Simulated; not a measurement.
# AlP: how the settings move a single-point run

How sensitive is a single-point run of AlP to its settings? A reference run comes first, then six runs with altered input. The cell is built on a prototype (NiAs type) and needn't be the phase found in nature.

Computed with an electronic-structure code (reference: DFT, PBEsol, plane waves, PAW, unless a step's input says otherwise).

1 further run of the same task is left out (for a known fault of the program).

## (1) Starting point

Symmetry: P6_3/mmc, No. 194, hexagonal system. Conventional cell: a = 3.599 Å, b = 3.599 Å, c = 5.701 Å, α = 90.00°, β = 90.00°, γ = 120.00°. Al (site symmetry -3m) has 6 P at 2.52 Å and 2 Al at 2.85 Å as nearest neighbours. P (site symmetry -6m2) is surrounded by 6 Al at 2.52 Å.

As a file:

```
CELL_PARAMETERS angstrom
3.59858 0.00000 0.00000
-1.79929 3.11646 0.00000
0.00000 0.00000 5.70123
ATOMIC_POSITIONS crystal
Al 0.00000 0.00000 0.00000
Al 0.00000 0.00000 0.50000
P 0.33333 0.66667 0.25000
P 0.66667 0.33333 0.75000
```

## (2) The reference run

input.yaml reads:

```yaml
crystal:
  lattice:
    - [3.5985835822, 0.0, 0.0]
    - [-1.7992917911, 3.1164647999, 0.0]
    - [0.0, 0.0, 5.7012315952]
  atoms:
    - { symbol: Al, position: [0.0, 0.0, 0.0] }
    - { symbol: Al, position: [0.0, 0.0, 0.5] }
    - { symbol: P, position: [0.3333333333, 0.6666666667, 0.25] }
    - { symbol: P, position: [0.6666666667, 0.3333333333, 0.75] }
kpoints:
  mp_grid: { grid: [6, 6, 4] }
hamiltonian:
  xc: pbesol
scf:
  occupations: { method: fermi_dirac, width: 0.02 }
  n_extra_bands: 5
output:
  forces: true
  stress: true
  eigenvalues: true
```

Started as:

```sh
$ dft run input.yaml --threads 4 --pin off --max-ram 3686MiB --backend cpu --events-out ev --progress --plain --runs-dir out
```

Standard output, cut to the lines that bear on the results:

```text
Warning: RAYON_NUM_THREADS=4 ignored (pool sized by the plan → 4); use --threads N
scf.n_extra_bands = 5 over 8 filled bands (N_el = 16.0): the run solves 13 bands
[...]
Pseudopotentials: kind: paw
Pseudopotential: Al, paw, valence charge 3, recommended cutoff 420 eV (normal), Al.paw
Pseudopotential: P, paw, valence charge 5, recommended cutoff 420 eV (normal), P.paw
Functional definition: PBEsol
[...]
Crystal: 4 atoms, lattice volume = 63.939 Å³
Basis set: ecut = 420 eV, 1231 PW (Γ), exchange–correlation on 50×50×80 points (8 copies of the dense FFT grid, shifted against one another)
Bands: 13, of which v1, the nominal top of the filled ones, is band 8 counted from 1 (7 counted from 0)
Symmetry: 24 space group operations
Space group: P63/mmc (ITA 194), of the structure as read, at distance tolerance 4.0e-5 Å
k-points: 21 of 144
[...]
SCF iter   1: F=—  HF=-2530.763631 eV  |F-HF|=—  |Δ(HF+E_count)|=         —  Δρ=4.04e-3  dr2=1.03e-2  ethr=1.77e-3  ⟨swp⟩=7.5  Hψ=2078  notcnv=0
[...]
SCF iter   6: F=-2530.760909 eV  HF=-2530.760909 eV  |F-HF|=3.25e-10  |Δ(HF+E_count)|=   3.47e-9  Δρ=7.89e-7  dr2=5.13e-10  ethr=1.66e-10  ⟨swp⟩=6.0  Hψ=1444  notcnv=0
[...]
SCF converged after 6 iterations
Free energy (F): -2530.760909 eV
[...]
E sigma→0 (E₀):  -2530.760397 eV
Entropy (-TS):   -0.001024 eV (-0.256 meV/atom)
Fermi energy:    8.454900 eV
[...]
--- Forces (eV/Å), atoms counted from 1 ---
  atom   1  Al     0.00000000     0.00000000     0.00000000
  atom   2  Al     0.00000000     0.00000000     0.00000000
  atom   3  P      0.00000000     0.00000000     0.00000000
  atom   4  P     -0.00000000    -0.00000000     0.00000000
[...]
--- Stress (GPa, compression-positive) ---
       -0.855284       0.000000       0.000000
        0.000000      -0.855284       0.000000
        0.000000       0.000000      -0.105140
  P = ⅓ Tr σ = -0.6052 GPa (-6.052 kbar)
--- Band table (eV; the first three rows and the last of 21) ---
  k-point 0: bands = ["-5.0722", "-2.2047", "0.8854", "7.6848", "7.6848", "7.9489", "7.9489", "8.9597", "10.8775", "11.0763", "13.3709", "13.3709", "13.6071"]
[...]
```

Run time: 0.97 s. Hardware: 4 threads of Arm Neoverse N1, shared host; peak memory 0.31 GiB.

## (3) Changed: mixing.ndim 30

Changes to input.yaml since step 2:

```diff
@@ -17,2 +17,4 @@
   n_extra_bands: 5
+  mixing: { ndim: 30 }
+  max_iter: 87
 output:
```

Started as:

```sh
$ dft run input.yaml --threads 4 --pin off --max-ram 3686MiB --backend cpu --events-out ev --progress --plain --runs-dir out
```

Standard output, cut to the lines that bear on the results:

```text
Warning: RAYON_NUM_THREADS=4 ignored (pool sized by the plan → 4); use --threads N
scf.n_extra_bands = 5 over 8 filled bands (N_el = 16.0): the run solves 13 bands
[...]
[... 4 set-up lines as earlier in the session ...]
[...]
Crystal: 4 atoms, lattice volume = 63.939 Å³
Basis set: ecut = 420 eV, 1231 PW (Γ), exchange–correlation on 50×50×80 points (8 copies of the dense FFT grid, shifted against one another)
Bands: 13, of which v1, the nominal top of the filled ones, is band 8 counted from 1 (7 counted from 0)
[... 2 set-up lines as earlier in the session ...]
k-points: 21 of 144
[...]
SCF iter   6: F=-2530.760909 eV  HF=-2530.760909 eV  |F-HF|=3.25e-10  |Δ(HF+E_count)|=   3.47e-9  Δρ=7.89e-7  dr2=5.13e-10  ethr=1.66e-10  ⟨swp⟩=6.0  Hψ=1444  notcnv=0
[...]
SCF converged after 6 iterations
Free energy (F): -2530.760909 eV
[...]
E sigma→0 (E₀):  -2530.760397 eV
Entropy (-TS):   -0.001024 eV (-0.256 meV/atom)
Fermi energy:    8.454900 eV
[...]
--- Forces (eV/Å), atoms counted from 1 ---
  atom   1  Al     0.00000000     0.00000000     0.00000000
  atom   2  Al     0.00000000     0.00000000     0.00000000
  atom   3  P      0.00000000     0.00000000     0.00000000
  atom   4  P     -0.00000000    -0.00000000     0.00000000
[...]
--- Stress (GPa, compression-positive) ---
       -0.855284       0.000000       0.000000
        0.000000      -0.855284       0.000000
        0.000000       0.000000      -0.105140
  P = ⅓ Tr σ = -0.6052 GPa (-6.052 kbar)
--- Band table (eV; the first three rows and the last of 21) ---
  k-point 0: bands = ["-5.0722", "-2.2047", "0.8854", "7.6848", "7.6848", "7.9489", "7.9489", "8.9597", "10.8775", "11.0763", "13.3709", "13.3709", "13.6071"]
[...]
```

Wall time 0.99 s (4 threads of Arm Neoverse N1, shared host); peak memory 0.3 GiB.

Energy and cycle count are those of the reference, so the change (mixing) left the result and the number of cycles as they were.

## (4) Changing settings: xc lda

Changes to input.yaml since step 2:

```diff
@@ -13,3 +13,3 @@
 hamiltonian:
-  xc: pbesol
+  xc: lda
 scf:
```

Started as:

```sh
$ dft run input.yaml --threads 4 --pin off --max-ram 3686MiB --backend cpu --events-out ev --progress --plain --runs-dir out
```

Standard output, cut to the lines that bear on the results:

```text
Warning: RAYON_NUM_THREADS=4 ignored (pool sized by the plan → 4); use --threads N
scf.n_extra_bands = 5 over 8 filled bands (N_el = 16.0): the run solves 13 bands
[...]
[... 3 set-up lines as earlier in the session ...]
Functional definition: SPW92
[...]
Crystal: 4 atoms, lattice volume = 63.939 Å³
Basis set: ecut = 420 eV, 1231 PW (Γ)
Bands: 13, of which v1, the nominal top of the filled ones, is band 8 counted from 1 (7 counted from 0)
[... 2 set-up lines as earlier in the session ...]
k-points: 21 of 144
[...]
SCF iter   1: F=—  HF=-2479.327537 eV  |F-HF|=—  |Δ(HF+E_count)|=         —  Δρ=4.96e-3  dr2=1.08e-2  ethr=1.77e-3  ⟨swp⟩=7.5  Hψ=2108  notcnv=0
[...]
SCF iter   6: F=-2479.323507 eV  HF=-2479.323507 eV  |F-HF|=5.99e-9  |Δ(HF+E_count)|=   2.21e-7  Δρ=2.78e-6  dr2=8.21e-9  ethr=6.25e-10  ⟨swp⟩=6.9  Hψ=1573  notcnv=0
[...]
SCF converged after 6 iterations
Free energy (F): -2479.323507 eV
[...]
E sigma→0 (E₀):  -2479.322902 eV
Entropy (-TS):   -0.001209 eV (-0.302 meV/atom)
Fermi energy:    8.270728 eV
[...]
--- Forces (eV/Å), atoms counted from 1 ---
  atom   1  Al     0.00000000    -0.00000000     0.00000000
  atom   2  Al    -0.00000000    -0.00000000     0.00000000
  atom   3  P      0.00000000     0.00000000     0.00000000
  atom   4  P      0.00000000    -0.00000000     0.00000000
[...]
--- Stress (GPa, compression-positive) ---
       -2.852619       0.000000       0.000000
        0.000000      -2.852619       0.000000
        0.000000       0.000000      -2.326338
  P = ⅓ Tr σ = -2.6772 GPa (-26.772 kbar)
--- Band table (eV; the first three rows and the last of 21) ---
  k-point 0: bands = ["-5.1791", "-2.3196", "0.7624", "7.5543", "7.5543", "7.8018", "7.8018", "8.8063", "10.6452", "10.9314", "13.2289", "13.2289", "13.4790"]
[...]
```

Run time: 0.92 s. Hardware: 4 threads of Arm Neoverse N1, shared host; peak memory 0.3 GiB.

A change of functional puts the total energy on another scale; the pressure goes from -0.6 to -2.7 GPa. At this fixed cell a lower pressure means that this functional prefers a smaller volume than the reference.

## (5) Changed: occupations.width 0.5

Changes to input.yaml since step 2:

```diff
@@ -15,3 +15,3 @@
 scf:
-  occupations: { method: fermi_dirac, width: 0.02 }
+  occupations: { method: fermi_dirac, width: 0.5 }
   n_extra_bands: 5
```

Started as:

```sh
$ dft run input.yaml --threads 4 --pin off --max-ram 3686MiB --backend cpu --events-out ev --progress --plain --runs-dir out
```

Standard output, cut to the lines that bear on the results:

```text
Warning: RAYON_NUM_THREADS=4 ignored (pool sized by the plan → 4); use --threads N
scf.n_extra_bands = 5 over 8 filled bands (N_el = 16.0): the run solves 13 bands
[...]
[... 4 set-up lines as earlier in the session ...]
[...]
Crystal: 4 atoms, lattice volume = 63.939 Å³
Basis set: ecut = 420 eV, 1231 PW (Γ), exchange–correlation on 50×50×80 points (8 copies of the dense FFT grid, shifted against one another)
Bands: 13, of which v1, the nominal top of the filled ones, is band 8 counted from 1 (7 counted from 0)
[... 2 set-up lines as earlier in the session ...]
k-points: 21 of 144
[...]
SCF iter   6: F=-2531.134364 eV  HF=-2531.134364 eV  |F-HF|=7.46e-9  |Δ(HF+E_count)|=   2.05e-7  Δρ=3.53e-6  dr2=1.18e-8  ethr=6.25e-10  ⟨swp⟩=7.0  Hψ=1463  notcnv=0
[...]
SCF converged after 6 iterations
Free energy (F): -2531.134364 eV
[...]
E sigma→0 (E₀):  -2530.699291 eV
Entropy (-TS):   -0.870145 eV (-217.536 meV/atom)
Fermi energy:    8.623216 eV
[...]
--- Forces (eV/Å), atoms counted from 1 ---
  atom   1  Al     0.00000000    -0.00000000    -0.00000000
  atom   2  Al     0.00000000    -0.00000000     0.00000000
  atom   3  P     -0.00000000     0.00000000     0.00000000
  atom   4  P     -0.00000000    -0.00000000     0.00000000
[...]
--- Stress (GPa, compression-positive) ---
       -0.518388      -0.000000       0.000000
        0.000000      -0.518388       0.000000
        0.000000       0.000000       3.304924
  P = ⅓ Tr σ = 0.7560 GPa (7.560 kbar)
--- Band table (eV; the first three rows and the last of 21) ---
  k-point 0: bands = ["-5.0996", "-2.2559", "0.8950", "7.6378", "7.6378", "7.9095", "7.9095", "8.9340", "10.8612", "11.0601", "13.3441", "13.3441", "13.5988"]
[...]
```

Run time: 1.1 s. Hardware: 4 threads of Arm Neoverse N1, shared host; peak memory 0.31 GiB.

Changing the smearing moves the energy by +15.3 meV/atom (σ→0 values), and the pressure goes from -0.6 to 0.8 GPa.

## (6) Changing settings: mixing.ndim 2

Changes to input.yaml since step 2:

```diff
@@ -17,2 +17,4 @@
   n_extra_bands: 5
+  mixing: { ndim: 2 }
+  max_iter: 69
 output:
```

Started as:

```sh
$ dft run input.yaml --threads 4 --pin off --max-ram 3686MiB --backend cpu --events-out ev --progress --plain --runs-dir out
```

Standard output, cut to the lines that bear on the results:

```text
Warning: RAYON_NUM_THREADS=4 ignored (pool sized by the plan → 4); use --threads N
scf.n_extra_bands = 5 over 8 filled bands (N_el = 16.0): the run solves 13 bands
[...]
[... 4 set-up lines as earlier in the session ...]
[...]
Crystal: 4 atoms, lattice volume = 63.939 Å³
Basis set: ecut = 420 eV, 1231 PW (Γ), exchange–correlation on 50×50×80 points (8 copies of the dense FFT grid, shifted against one another)
Bands: 13, of which v1, the nominal top of the filled ones, is band 8 counted from 1 (7 counted from 0)
[... 2 set-up lines as earlier in the session ...]
k-points: 21 of 144
[...]
SCF iter   6: F=-2530.760909 eV  HF=-2530.760909 eV  |F-HF|=2.49e-8  |Δ(HF+E_count)|=   3.11e-8  Δρ=7.76e-6  dr2=5.61e-8  ethr=6.25e-10  ⟨swp⟩=8.6  Hψ=1470  notcnv=0
[...]
SCF converged after 6 iterations
Free energy (F): -2530.760909 eV
[...]
E sigma→0 (E₀):  -2530.760397 eV
Entropy (-TS):   -0.001024 eV (-0.256 meV/atom)
Fermi energy:    8.454945 eV
[...]
--- Forces (eV/Å), atoms counted from 1 ---
  atom   1  Al     0.00000000     0.00000000    -0.00000000
  atom   2  Al    -0.00000000     0.00000000     0.00000000
  atom   3  P      0.00000000     0.00000000     0.00000000
  atom   4  P      0.00000000    -0.00000000     0.00000000
[...]
--- Stress (GPa, compression-positive) ---
       -0.855148       0.000000       0.000000
        0.000000      -0.855148       0.000000
        0.000000       0.000000      -0.105226
  P = ⅓ Tr σ = -0.6052 GPa (-6.052 kbar)
--- Band table (eV; the first three rows and the last of 21) ---
  k-point 0: bands = ["-5.0722", "-2.2046", "0.8855", "7.6849", "7.6849", "7.9490", "7.9490", "8.9598", "10.8776", "11.0764", "13.3709", "13.3709", "13.6071"]
[...]
```

Run time: 0.96 s. Hardware: 4 threads of Arm Neoverse N1, shared host; peak memory 0.3 GiB.

Energy and cycle count are those of the reference, so the change (mixing) left the result and the number of cycles as they were.

## (7) Variant: occupations.method gaussian, occupations.width 0.05

Changes to input.yaml since step 2:

```diff
@@ -15,3 +15,3 @@
 scf:
-  occupations: { method: fermi_dirac, width: 0.02 }
+  occupations: { method: gaussian, width: 0.05 }
   n_extra_bands: 5
```

Started as:

```sh
$ dft run input.yaml --threads 4 --pin off --max-ram 3686MiB --backend cpu --events-out ev --progress --plain --runs-dir out
```

Standard output, cut to the lines that bear on the results:

```text
Warning: RAYON_NUM_THREADS=4 ignored (pool sized by the plan → 4); use --threads N
scf.n_extra_bands = 5 over 8 filled bands (N_el = 16.0): the run solves 13 bands
[...]
[... 4 set-up lines as earlier in the session ...]
[...]
Crystal: 4 atoms, lattice volume = 63.939 Å³
Basis set: ecut = 420 eV, 1231 PW (Γ), exchange–correlation on 50×50×80 points (8 copies of the dense FFT grid, shifted against one another)
Bands: 13, of which v1, the nominal top of the filled ones, is band 8 counted from 1 (7 counted from 0)
[... 2 set-up lines as earlier in the session ...]
k-points: 21 of 144
[...]
SCF iter   6: F=-2530.760846 eV  HF=-2530.760846 eV  |F-HF|=2.48e-10  |Δ(HF+E_count)|=   2.82e-9  Δρ=7.28e-7  dr2=4.18e-10  ethr=1.51e-10  ⟨swp⟩=6.0  Hψ=1466  notcnv=0
[...]
SCF converged after 6 iterations
Free energy (F): -2530.760846 eV
[...]
E sigma→0 (E₀):  -2530.760389 eV
Entropy (-TS):   -0.000914 eV (-0.229 meV/atom)
Fermi energy:    8.454109 eV
[...]
--- Forces (eV/Å), atoms counted from 1 ---
  atom   1  Al    -0.00000000    -0.00000000     0.00000000
  atom   2  Al    -0.00000000    -0.00000000     0.00000000
  atom   3  P      0.00000000     0.00000000     0.00000000
  atom   4  P      0.00000000    -0.00000000     0.00000000
[...]
--- Stress (GPa, compression-positive) ---
       -0.852350       0.000000       0.000000
       -0.000000      -0.852350       0.000000
        0.000000       0.000000      -0.111002
  P = ⅓ Tr σ = -0.6052 GPa (-6.052 kbar)
--- Band table (eV; the first three rows and the last of 21) ---
  k-point 0: bands = ["-5.0723", "-2.2047", "0.8854", "7.6848", "7.6848", "7.9489", "7.9489", "8.9596", "10.8775", "11.0763", "13.3709", "13.3709", "13.6071"]
[...]
```

Wall time 0.97 s (4 threads of Arm Neoverse N1, shared host); peak memory 0.31 GiB.

Changing the smearing hardly moves the energy: 0.0 meV/atom.

## (8) Changed: ecutwfc 900

Changes to input.yaml since step 2:

```diff
@@ -21 +21,3 @@
   eigenvalues: true
+basis:
+  ecutwfc: 900
```

Started as:

```sh
$ dft run input.yaml --threads 4 --pin off --max-ram 3686MiB --backend cpu --events-out ev --progress --plain --runs-dir out
```

Standard output, cut to the lines that bear on the results:

```text
Warning: RAYON_NUM_THREADS=4 ignored (pool sized by the plan → 4); use --threads N
scf.n_extra_bands = 5 over 8 filled bands (N_el = 16.0): the run solves 13 bands
[...]
[... 4 set-up lines as earlier in the session ...]
[...]
Crystal: 4 atoms, lattice volume = 63.939 Å³
Basis set: ecut = 900 eV, 3933 PW (Γ), exchange–correlation on 72×72×120 points (8 copies of the dense FFT grid, shifted against one another)
Bands: 13, of which v1, the nominal top of the filled ones, is band 8 counted from 1 (7 counted from 0)
[... 2 set-up lines as earlier in the session ...]
k-points: 21 of 144
[...]
SCF iter   6: F=-2530.763064 eV  HF=-2530.763064 eV  |F-HF|=2.06e-10  |Δ(HF+E_count)|=   2.58e-9  Δρ=7.20e-7  dr2=3.82e-10  ethr=1.52e-10  ⟨swp⟩=6.1  Hψ=1441  notcnv=0
[...]
SCF converged after 6 iterations
Free energy (F): -2530.763064 eV
[...]
E sigma→0 (E₀):  -2530.762552 eV
Entropy (-TS):   -0.001024 eV (-0.256 meV/atom)
Fermi energy:    8.454783 eV
[...]
--- Forces (eV/Å), atoms counted from 1 ---
  atom   1  Al    -0.00000000     0.00000000     0.00000000
  atom   2  Al     0.00000000     0.00000000     0.00000000
  atom   3  P      0.00000000     0.00000000     0.00000000
  atom   4  P      0.00000000    -0.00000000     0.00000000
[...]
--- Stress (GPa, compression-positive) ---
       -0.857234       0.000000       0.000000
        0.000000      -0.857234       0.000000
        0.000000       0.000000      -0.109747
  P = ⅓ Tr σ = -0.6081 GPa (-6.081 kbar)
--- Band table (eV; the first three rows and the last of 21) ---
  k-point 0: bands = ["-5.0724", "-2.2051", "0.8854", "7.6846", "7.6846", "7.9486", "7.9486", "8.9595", "10.8774", "11.0761", "13.3706", "13.3706", "13.6069"]
[...]
```

It took 2 s on 4 threads of Arm Neoverse N1, shared host; peak memory 0.44 GiB.

Changing the cutoff moves the energy by -0.5 meV/atom. More plane waves (900 against 420 eV) lower the energy, so the reference carries about that much basis error.

## (9) Side by side

| run | ending | energy change | pressure (GPa) | gap (eV) | force (eV/Å) | cycles | time |
| --- | --- | --- | --- | --- | --- | --- | --- |
| reference | converged | 0 | -0.6 | 0.00 | 0.00 | 6 | 0.97 s |
| 1: mixing.ndim 30 | converged | 0.0 meV/atom | -0.6 | 0.00 | 0.00 | 6 | 0.99 s |
| 2: xc lda | converged | not comparable | -2.7 | 0.00 | 0.00 | 6 | 0.92 s |
| 3: occupations.width 0.5 | converged | +15.3 meV/atom (σ→0) | 0.8 | 0.00 | 0.00 | 6 | 1.1 s |
| 4: mixing.ndim 2 | converged | 0.0 meV/atom | -0.6 | 0.00 | 0.00 | 6 | 0.96 s |
| 5: occupations.method gaussian, occupations.width 0.05 | converged | 0.0 meV/atom (σ→0) | -0.6 | 0.00 | 0.00 | 6 | 0.97 s |
| 6: ecutwfc 900 | converged | -0.5 meV/atom | -0.6 | 0.00 | 0.00 | 6 | 2 s |

Residual by cycle in the longest SCF loop of each run; runs are numbered as in the table. The quantity is the density residual dr2, in eV.

| cycle | reference | run 1 | run 2 | run 3 | run 4 | run 5 | run 6 |
| --- | --- | --- | --- | --- | --- | --- | --- |
| 1 | 0.0103 | 0.0103 | 0.0108 | 0.0311 | 0.0103 | 0.0103 | 0.0103 |
| 2 | 0.00107 | 0.00107 | 0.00178 | 0.0146 | 0.00292 | 0.00107 | 0.00106 |
| 3 | 5.8e-5 | 5.8e-5 | 1.1e-5 | 9.5e-5 | 5.6e-5 | 5.7e-5 | 5.7e-5 |
| 4 | 1.3e-6 | 1.3e-6 | 5.4e-7 | 8.7e-6 | 6.5e-6 | 1.3e-6 | 1.3e-6 |
| 5 | 2.7e-8 | 2.7e-8 | 6.1e-7 | 7.2e-7 | 5.8e-7 | 2.4e-8 | 2.4e-8 |
| 6 | 5.1e-10 | 5.1e-10 | 8.2e-9 | 1.2e-8 | 5.6e-8 | 4.2e-10 | 3.8e-10 |

**Reading.** Of the variants the dearest is «ecutwfc 900» (2 s), the cheapest «xc lda» (0.92 s), on a shared host.
